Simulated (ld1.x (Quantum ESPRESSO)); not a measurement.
# A PAW potential for promethium, from input to tests

Do these settings give a usable potential? It is generated, then checked for transferability, scattering, ghosts and hardness.

The numbers are computed with ld1.x (Quantum ESPRESSO) 7.5 (PBE, scalar-relativistic, spin-unpolarised reference atom).

## 1. The design

Typed settings, in words:

- element: promethium (Pm, Z = 61)
- type: PAW
- frozen core: [Kr] 4d10
- valence charge: 15
- reference configuration: 4f4.5 5s2 5p6 5d0.5 6s2 6p0
- partial waves: 5s (bound): rcut 2.15, rcutus 2.75 bohr; 6s (bound): rcut 2.15, rcutus 2.75 bohr; 5p (bound): rcut 2.30, rcutus 3.00 bohr; 6p (bound, empty): rcut 2.30, rcutus 3.00 bohr; 5d (bound): rcut 2.45, rcutus 2.70 bohr; 5d channel at 0.4 Ry: rcut 2.45, rcutus 2.70 bohr; 4f (bound): rcut 0.80, rcutus 0.85 bohr; 4f channel at 0.9 Ry: rcut 0.80, rcutus 0.85 bohr
- local potential: all-electron potential smoothed inside 0.65 bohr (lloc = -1)
- core correction: a·sin(br)/r model core, default radius (core density twice the valence density)
- augmentation charge: PSQ, inside the norm-conserving radii

## 2. Generating the potential

Pm.in

```
 &input
   title='Pm', zed=61., rel=1, dft='PBE', iswitch=3,
   config='[Xe] 4f4.5 5d0.5 6s2 6p0',
   nld=4, rlderiv=3.25, eminld=-5.0, emaxld=5.0, deld=0.02
 /
 &inputp
   pseudotype=3, lpaw=.true., tm=.true., lloc=-1, rcloc=0.65,
   nlcc=.true.,
   which_augfun='PSQ', rmatch_augfun_nc=.true.,
   file_pseudopw='Pm.UPF', file_wfcaegen='ae.wfc', file_wfcncgen='nc.wfc', file_beta='beta', file_chi='chi', file_wfcusgen='us.wfc'
 /
8
5S  1  0   2.00   0.00  2.15  2.75  0.0
6S  2  0   2.00   0.00  2.15  2.75  0.0
5P  2  1   6.00   0.00  2.30  3.00  0.0
6P  3  1   0.00   0.00  2.30  3.00  0.0
5D  3  2   0.50   0.00  2.45  2.70  0.0
5D  3  2   0.00   0.40  2.45  2.70  0.0
4F  4  3   4.50   0.00  0.80  0.85  0.0
4F  4  3   0.00   0.90  0.80  0.85  0.0
 &test
   configts(1)='4f4.5 5s2 5p6 5d0.5 6s2 6p0'
 /
```

On the command line:

```bash
ld1.x < Pm.in > Pm.out
```

What the program wrote to Pm.out (without the banner and most projector matrices):

```text
     Program LD1 v.7.5
     --------------------------- All-electron run ----------------------------

     Pm
     scalar relativistic calculation

     atomic number is 61.00
     dft =PBE   lsd =0 sic =0 latt =0  beta=0.20 tr2=1.0E-14
     Exchange-correlation= PBE
                           (   1   4   3   4   0   0   0)
     mesh =1259 r(mesh) = 100.89962 a.u. xmin = -7.00 dx = 0.01250
     1 Ry =  13.60569312 eV, c = 137.03599908

     n l     nl                  e(Ry)          e(Ha)          e(eV)
     1 0     1S 1( 2.00)     -3309.4505     -1654.7253    -45027.3683
     2 0     2S 1( 2.00)      -538.2658      -269.1329     -7323.4789
     2 1     2P 1( 6.00)      -480.6804      -240.3402     -6539.9905
     3 0     3S 1( 2.00)      -117.5851       -58.7925     -1599.8262
     3 1     3P 1( 6.00)       -99.5066       -49.7533     -1353.8557
     4 0     4S 1( 2.00)       -23.5712       -11.7856      -320.7027
     4 1     4P 1( 6.00)       -17.6348        -8.8174      -239.9334
     3 2     3D 1(10.00)       -74.7382       -37.3691     -1016.8652
     5 0     5S 1( 2.00)        -3.1986        -1.5993       -43.5196
     5 1     5P 1( 6.00)        -1.7641        -0.8820       -24.0015
     4 2     4D 1(10.00)        -9.2508        -4.6254      -125.8632
     4 3     4F 1( 4.50)        -0.3430        -0.1715        -4.6671
     5 2     5D 1( 0.50)        -0.1704        -0.0852        -2.3182
     6 0     6S 1( 2.00)        -0.2761        -0.1380        -3.7564
     6 1     6P 1( 0.00)        -0.0950        -0.0475        -1.2931

     final scf error:  9.7E-15 reached in  31 iterations

     Etot =  -20041.089481 Ry,  -10020.544740 Ha, -272672.913324 eV

     Ekin =   21377.386989 Ry,   10688.693494 Ha,  290854.167141 eV
     Encl =  -48718.990901 Ry,  -24359.495450 Ha, -662855.639455 eV
     Eh   =    7757.454382 Ry,    3878.727191 Ha,  105545.543744 eV
     Exc  =    -456.939951 Ry,    -228.469976 Ha,   -6216.984754 eV

     normalization and overlap integrals

     s(1S/1S) =  1.000000  <r> =   0.0232  <r2> =    0.0007  r(max) =   0.0148
     s(2S/2S) =  1.000000  <r> =   0.0990  <r2> =    0.0116  r(max) =   0.0843
     s(2P/2P) =  1.000000  <r> =   0.0871  <r2> =    0.0093  r(max) =   0.0673
     s(3S/3S) =  1.000000  <r> =   0.2605  <r2> =    0.0775  r(max) =   0.2379
     s(3P/3P) =  1.000000  <r> =   0.2588  <r2> =    0.0776  r(max) =   0.2350
     s(4S/4S) =  1.000000  <r> =   0.5925  <r2> =    0.3960  r(max) =   0.5497
     s(4P/4P) =  1.000000  <r> =   0.6271  <r2> =    0.4472  r(max) =   0.5779
     s(3D/3D) =  1.000000  <r> =   0.2362  <r2> =    0.0657  r(max) =   0.1924
     s(5S/5S) =  1.000000  <r> =   1.4291  <r2> =    2.2970  r(max) =   1.2861
     s(5P/5P) =  1.000000  <r> =   1.6723  <r2> =    3.1783  r(max) =   1.4574
     s(4D/4D) =  1.000000  <r> =   0.6867  <r2> =    0.5470  r(max) =   0.6000
     s(4F/4F) =  1.000000  <r> =   1.0057  <r2> =    1.3737  r(max) =   0.6307
     s(5D/5D) =  1.000000  <r> =   3.0709  <r2> =   11.6833  r(max) =   2.1204
     s(6S/6S) =  1.000000  <r> =   4.2596  <r2> =   20.5986  r(max) =   3.6296
     s(6P/6P) =  1.000000  <r> =   5.9173  <r2> =   40.2851  r(max) =   4.8386

     ------------------------ End of All-electron run ------------------------

     --------------------- Generating PAW atomic setup --------------------

      Generating local potential from pseudized AE potential:
      Matching radius rcloc =   0.6500

      Local pseudo, rcloc= 0.647 Estimated cut-off energy=    58.45 Ry

      Computing core charge for nlcc:

       r > 0.95 : true rho core
       r < 0.95 : rho core = a sin(br)/r    a=  25.71  b=   2.82

      Integrated core pseudo-charge :  11.26
      Wfc-us  5S rcutus= 2.757  Estimated cut-off energy=     7.61 Ry
      Wfc-us  6S rcutus= 2.757  Estimated cut-off energy=    15.49 Ry
      Wfc-us  5P rcutus= 2.972  Estimated cut-off energy=     9.87 Ry
      Wfc-us  6P rcutus= 2.972  Estimated cut-off energy=    18.49 Ry
      Wfc-us  5D rcutus= 2.689  Estimated cut-off energy=    15.65 Ry
      Wfc-us  5D rcutus= 2.689  Estimated cut-off energy=    17.81 Ry
      Wfc-us  4F rcutus= 0.851  Estimated cut-off energy=   213.34 Ry
      Wfc-us  4F rcutus= 0.851  Estimated cut-off energy=   217.74 Ry

     Required augmentation: PSQ   radius:    3.000000

     Q pseudized with Bessel functions
     Expected ecutrho=     914.8542 due to l1=  3   l2=  3

     Estimated PAW energy = -568.796771 Ryd

     The PAW screened D coefficients
    11.12734    12.88234     0.00000     0.00000     0.00000     0.00000
     0.00000     0.00000
    12.88234    12.94562     0.00000     0.00000     0.00000     0.00000
     0.00000     0.00000
     0.00000     0.00000     0.66154     2.00747     0.00000     0.00000
     0.00000     0.00000
     0.00000     0.00000     2.00747     2.03955     0.00000     0.00000
     0.00000     0.00000
     0.00000     0.00000     0.00000     0.00000     0.28213     0.25064
     0.00000     0.00000
     0.00000     0.00000     0.00000     0.00000     0.25064     0.22671
     0.00000     0.00000
     0.00000     0.00000     0.00000     0.00000     0.00000     0.00000
    -1.47679    -1.03486
     0.00000     0.00000     0.00000     0.00000     0.00000     0.00000
    -1.03486    -0.71866

     The PAW descreened D coefficients (US)
     7.15992     2.83421     0.00000     0.00000     0.00000     0.00000
     0.00000     0.00000
     2.83421    -0.08819     0.00000     0.00000     0.00000     0.00000
     0.00000     0.00000
     0.00000     0.00000     3.96662     0.88534     0.00000     0.00000
     0.00000     0.00000
     0.00000     0.00000     0.88534    -3.40854     0.00000     0.00000
     0.00000     0.00000
     0.00000     0.00000     0.00000     0.00000     1.31587     0.98439
     0.00000     0.00000
     0.00000     0.00000     0.00000     0.00000     0.98439     0.79388
     0.00000     0.00000
     0.00000     0.00000     0.00000     0.00000     0.00000     0.00000
    13.95185    10.34534
     0.00000     0.00000     0.00000     0.00000     0.00000     0.00000
    10.34534     7.70293

     ------------------- End of pseudopotential generation -------------------

     [... the all-electron block is printed once more ...]


     Computing logarithmic derivative in   3.26381
     Computing logarithmic derivative in   3.26381
     Computing the partial wave expansion
     R is outside the sphere for l=    0 j= 0.00
     R is outside the sphere for l=    0 j= 0.00
     R is outside the sphere for l=    1 j= 0.00
     R is outside the sphere for l=    1 j= 0.00
     R is outside the sphere for l=    2 j= 0.00
     R is outside the sphere for l=    2 j= 0.00
     R is outside the sphere for l=    3 j= 0.00
     R is outside the sphere for l=    3 j= 0.00

     ---------------------- Testing the pseudopotential ----------------------

     Pm
     scalar relativistic calculation

     atomic number is 61.00   valence charge is 15.00
     dft = SLA  PW   PBX  PBC   lsd =0 sic =0 latt =0  beta=0.20 tr2=1.0E-14
     mesh =1259 r(mesh) = 100.89962 xmin = -7.00 dx = 0.01250

     n l     nl             e AE (Ry)        e PS (Ry)    De AE-PS (Ry)
     4 3     4F   1( 4.50)       -0.34302       -0.34294       -0.00008
     1 0     5S   1( 2.00)       -3.19863       -3.19870        0.00007
     2 1     5P   1( 6.00)       -1.76408       -1.76413        0.00006
     3 2     5D   1( 0.50)       -0.17038       -0.17040        0.00002
     2 0     6S   1( 2.00)       -0.27609       -0.27609        0.00001
     3 1     6P   1( 0.00)       -0.09504       -0.09505        0.00001

     eps = 9.3E-15  iter = 15

     Etot =  -20041.089481 Ry,  -10020.544740 Ha, -272672.913324 eV
     Etotps =  -568.796057 Ry,    -284.398028 Ha,   -7738.864598 eV

     Ekin =     263.020350 Ry,     131.510175 Ha,    3578.574174 eV
     Encl =    -496.458976 Ry,    -248.229488 Ha,   -6754.668480 eV
     Ehrt =     121.582453 Ry,      60.791227 Ha,    1654.213546 eV
     Ecxc =    -456.939884 Ry,    -228.469942 Ha,   -6216.983837 eV
     (Ecc =     -23.961405 Ry,     -11.980702 Ha,    -326.011523 eV)

     ---------------------- End of pseudopotential test ----------------------
```

Wall time 1.3 s (1 thread of Neoverse-V2, shared host). (Generation and the later configuration tests together.)

All-electron and pseudo partial waves u(r) = r·R(r), from the program's wave files:

```tsv
r (bohr)	4f AE	4f PS	5d AE	5d PS
0.150	0.1605	0.0181	0.1624	0.0011
0.300	0.5954	0.2114	-0.0430	0.0088
0.450	0.8992	0.6284	-0.2328	0.0284
0.600	1.0019	0.9493	-0.2290	0.0634
0.750	0.9775	0.9796	-0.1080	0.1144
0.900	0.8971	0.8971	0.0488	0.1795
1.050	0.8000	0.8000	0.1986	0.2545
1.200	0.7037	0.7037	0.3246	0.3332
1.350	0.6147	0.6147	0.4230	0.4094
1.500	0.5351	0.5351	0.4950	0.4767
1.650	0.4649	0.4649	0.5442	0.5308
1.800	0.4038	0.4038	0.5750	0.5690
1.950	0.3510	0.3510	0.5912	0.5911
2.100	0.3054	0.3054	0.5964	0.5991
2.250	0.2662	0.2662	0.5935	0.5961
2.400	0.2326	0.2326	0.5848	0.5860
2.550	0.2038	0.2038	0.5719	0.5721
2.700	0.1789	0.1789	0.5563	0.5563
2.850	0.1576	0.1576	0.5389	0.5389
3.000	0.1391	0.1391	0.5205	0.5205
3.150	0.1232	0.1232	0.5015	0.5015
3.300	0.1094	0.1094	0.4824	0.4824
3.450	0.0974	0.0974	0.4633	0.4633
3.600	0.0869	0.0869	0.4443	0.4443
3.750	0.0776	0.0776	0.4255	0.4255
3.900	0.0695	0.0695	0.4069	0.4069
```

## 3. Transferability test

Pm.test.in

```
 &input
   title='Pm', zed=61., rel=1, dft='PBE', iswitch=2,
   config='[Xe] 4f4.5 5d0.5 6s2 6p0'
 /
 &test
   file_pseudo='Pm.UPF', nconf=8,
   configts(1)='4f4.5 5s2 5p6 5d0.5 6s2 6p0',
   configts(2)='4f5 5s2 5p6 5d0 6s2 6p0',
   configts(3)='4f5 5s2 5p6 5d0 6s1 6p0',
   configts(4)='4f5 5s2 5p6 5d0 6s0 6p0',
   configts(5)='4f5 5s2 5p6 5d0 6s0 6p1',
   configts(6)='4f5 5s2 5p6 5d0 6s1 6p1',
   configts(7)='4f4 5s2 5p6 5d1 6s2 6p0',
   configts(8)='4f5 5s2 5p5 5d0 6s2 6p0'
 /
```

On the command line:

```bash
ld1.x < Pm.test.in > Pm.test.out
```

Pm.test.out, the pseudopotential blocks:

```text
     ---------------------- Testing the pseudopotential ----------------------

     Pm
     scalar relativistic calculation

     atomic number is 61.00   valence charge is 15.00
     dft =SLA  PW   PBX  PBC   lsd =0 sic =0 latt =0  beta=0.20 tr2=1.0E-14
     mesh =1259 r(mesh) = 100.89962 xmin = -7.00 dx = 0.01250

     n l     nl             e AE (Ry)        e PS (Ry)    De AE-PS (Ry)
     4 3     4F   1( 4.50)       -0.34302       -0.34294       -0.00008
     1 0     5S   1( 2.00)       -3.19863       -3.19870        0.00007
     2 1     5P   1( 6.00)       -1.76408       -1.76413        0.00006
     3 2     5D   1( 0.50)       -0.17038       -0.17040        0.00002
     2 0     6S   1( 2.00)       -0.27609       -0.27609        0.00001
     3 1     6P   1( 0.00)       -0.09504       -0.09505        0.00001

     eps = 9.0E-15  iter = 15

     Etot =  -20041.089481 Ry,  -10020.544740 Ha, -272672.913324 eV
     Etotps =  -568.796057 Ry,    -284.398028 Ha,   -7738.864598 eV

     Ekin =     263.020351 Ry,     131.510175 Ha,    3578.574176 eV
     Encl =    -496.458977 Ry,    -248.229488 Ha,   -6754.668483 eV
     Ehrt =     121.582453 Ry,      60.791227 Ha,    1654.213546 eV
     Ecxc =    -456.939884 Ry,    -228.469942 Ha,   -6216.983837 eV
     (Ecc =     -23.961405 Ry,     -11.980702 Ha,    -326.011523 eV)

     ---------------------- End of pseudopotential test ----------------------
```

7 tests gave no usable energy difference (4f5 5s2 5p6 5d0 6s2 6p0; 4f5 5s2 5p6 5d0 6s1 6p0; 4f5 5s2 5p6 5d0 6s0 6p0; 4f5 5s2 5p6 5d0 6s0 6p1; others); the test run stopped with "negative rho".

## 4. Logarithmic derivatives

Taken from the files of the generation run. The phase is arctan(r·u′/u) with u = r·R, unwrapped, with energies in Ry. A pole is an energy at which the radial function vanishes at the test radius. The pseudo phase is shifted by a multiple of π to meet the all-electron one at the reference energy. Levels narrower than the energy grid can be missing from the poles. Left out: s, p, where the overlap operator is not positive , so their phases aren't trusted. The last column is the largest difference on the grid between −1 and +1 Ry.

```tsv
channel	radius (bohr)	reference (Ry)	poles AE	poles PS	window around the reference with phases within 0.05 rad (Ry)	largest difference near zero (rad)
d	3.26	-0.17	0.39, 4.79	0.39, 4.51	below 2.2	0.000
f	3.26	-0.34	-0.32, 2.76	-0.32, 2.76	the whole range	0.001
```

Phases (rad) along the scan:

```tsv
E (Ry)	f AE	f PS	d AE	d PS
-5.00	1.440	1.440	1.431	1.431
-4.48	1.434	1.434	1.423	1.423
-3.96	1.426	1.426	1.413	1.413
-3.44	1.417	1.417	1.401	1.401
-2.92	1.405	1.405	1.385	1.385
-2.40	1.391	1.391	1.363	1.363
-1.88	1.373	1.373	1.331	1.331
-1.36	1.347	1.347	1.275	1.275
-0.84	1.302	1.302	1.140	1.140
-0.32	-1.567	-1.566	0.200	0.200
0.20	-1.939	-1.939	-1.465	-1.465
0.72	-2.196	-2.196	-1.682	-1.682
1.24	-3.305	-3.305	-1.826	-1.827
1.76	-4.363	-4.363	-2.093	-2.099
2.28	-4.609	-4.609	-3.224	-3.286
2.80	-4.719	-4.719	-4.286	-4.315
3.32	-4.802	-4.802	-4.524	-4.542
3.84	-4.904	-4.905	-4.620	-4.638
4.36	-5.133	-5.136	-4.677	-4.697
4.88	-6.415	-6.434	-4.719	-4.747
```

## 5. Plane-wave convergence, by spherical Bessel functions

A separate test, outside the generator: the pseudo-atom's Hamiltonian at the reference potential is diagonalised in spherical Bessel functions j_l(qr) that vanish at 20 bohr, with q² up to the cutoff.

No cutoffs are read. The overlap operator is not positive in s, p (lowest eigenvalue -1.488), so the test is not defined there. Ghost test: ghost state, bound below the all-electron valence or empty levels of the same l: d at -73.3 eV (s, p not tested).

## 6. Outcome

```
                                                quantity                        value
                                                 cutoffs               not determined
                                            bound ghosts               d at -73.26 eV
                                     configuration tests  no usable energy difference
largest phase difference near zero energy, channels read                    0.001 rad
         lowest eigenvalue of the overlap (Bessel basis)                   -1.488 (p)
               density cutoff estimated by the generator                       915 Ry
```

**Reading.** It has a bound ghost (d), a state that the atom doesn't have, and that rules the file out. The overlap operator is not positive definite in s, p, so a plane-wave run would break down once the basis is large enough. The test run broke off, so later configurations gave nothing; no test gave an energy difference. No cutoffs are read. Near zero energy the phases of the channels with partial waves that could be evaluated agree within 0.001 rad.
